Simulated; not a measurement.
# C3H5O: atomisation energy

A script is to give an atomisation energy; the system is C3H5O.

Program: an electronic-structure code, driven from Python. Level of theory: MP2/aug-cc-pVDZ. These are calculated values, not measurements.

## Step 1: Starting point

Bond lengths: C1–C2 1.523 Å, C2–C3 1.497 Å, C3–O4 1.221 Å, C1–H5 1.111 Å, C1–H6 1.110 Å, C1–H7 1.111 Å, C2–H8 1.111 Å, C3–H9 1.084 Å. Angles: C1–C2–C3 111.5°, C1–C2–H8 110.4°, C3–C2–H8 110.1°, C2–C1–H5 110.1°, C2–C1–H6 109.3°, C2–C1–H7 110.4°, H5–C1–H6 108.6°, H5–C1–H7 109.5°, H6–C1–H7 108.8°, C2–C3–O4 120.6°, C2–C3–H9 119.6°, O4–C3–H9 119.8°.

The script holds or builds the structure itself.

## Step 2: Script

The input, c3h5o_tae.py:

```python
from collections import Counter

import dft as az


def energy_of(molecule, charge=0, unpaired=0):
    calc = molecule.calculation().basis(gaussian="aug-cc-pVDZ").correlation("mp2")
    if charge:
        calc = calc.charge(charge)
    if unpaired:
        calc = calc.spin("collinear", total=unpaired)
    report = calc.run(threads=1, pin="off").report
    if report["published_state_doubts"]:
        print("  doubts:", report["published_state_doubts"])
    return report["free_energy_ev"]

geometry_ang = [
    ("C", (-1.1204, 0.0776, -0.015)),
    ("C", (0.1797, -0.6398, -0.3538)),
    ("C", (1.3683, 0.2391, -0.119)),
    ("O", (1.6625, 0.5966, 1.0106)),
    ("H", (-1.218, 0.9999, -0.6261)),
    ("H", (-1.977, -0.5905, -0.2416)),
    ("H", (-1.1478, 0.3426, 1.0636)),
    ("H", (0.2724, -1.5742, 0.24)),
    ("H", (1.9804, 0.5488, -0.9588)),
]
molecule = az.Crystal.molecule()
for symbol, xyz in geometry_ang:
    molecule = molecule.atom(symbol, xyz)

unpaired = {"C": 2, "O": 2, "H": 1}
counts = Counter(site.symbol for site in molecule.cartesian_sites)
atom_energy = {s: energy_of(az.Crystal.molecule().atom(s, (0, 0, 0)), 0, unpaired[s]) for s in counts}
whole = energy_of(molecule, 0, 1)
for s, e in atom_energy.items():
    print(f"{s:2s} x{counts[s]}  {e:14.5f} eV")
print(f"C3H5O: {whole:.5f} eV")
split = sum(counts[s] * e for s, e in atom_energy.items()) - whole
print(f"atomisation energy (no zero-point term): {23.060548 * split:.1f} kcal/mol, {split / sum(counts.values()):.3f} eV an atom")
```

## Step 3: The run

Command:

```
python c3h5o_tae.py
```

What it wrote:

```text
C  x3     -1026.99755 eV
O  x1     -2038.32238 eV
H  x5       -13.58758 eV
C3H5O: -5222.63477 eV
atomisation energy (no zero-point term): 815.9 kcal/mol, 3.931 eV an atom
```

Run time: 10 s. Hardware: 1 thread of Arm Neoverse V1, shared host; peak memory 0.37 GiB.

## Step 4: What each run gave

One row for each of the 4 runs:

```csv
run,system,unpaired or total moment,energy (eV),<S²>,iterations in all,CPU time (s)
1,C,2,-1026.9976,2.01,33,0.06
2,O,2,-2038.3224,2.01,30,0.08
3,H,1,-13.5876,0.75,10,0.01
4,C3H5O,1,-5222.6348,0.76,24,9.6
```

Totals carry meaning only in balanced differences at one level of theory.

## Step 5: Results

| quantity | value |
| --- | --- |
| atomisation energy, no zero point | 815.9 kcal/mol |
| runs compared | 4 |

**Reading.** Zero-point motion and spin-orbit terms of the atoms are left out, and both would lower it. 815.9 kcal/mol from the electronic energies, without the zero-point term. Caveats:
- The geometry is a force-field or estimated start, not a minimum of this method, and the basis set is short of its limit. All parts are taken at fixed geometry, without zero-point energy.
- The species is open-shell (spin multiplicity 2).
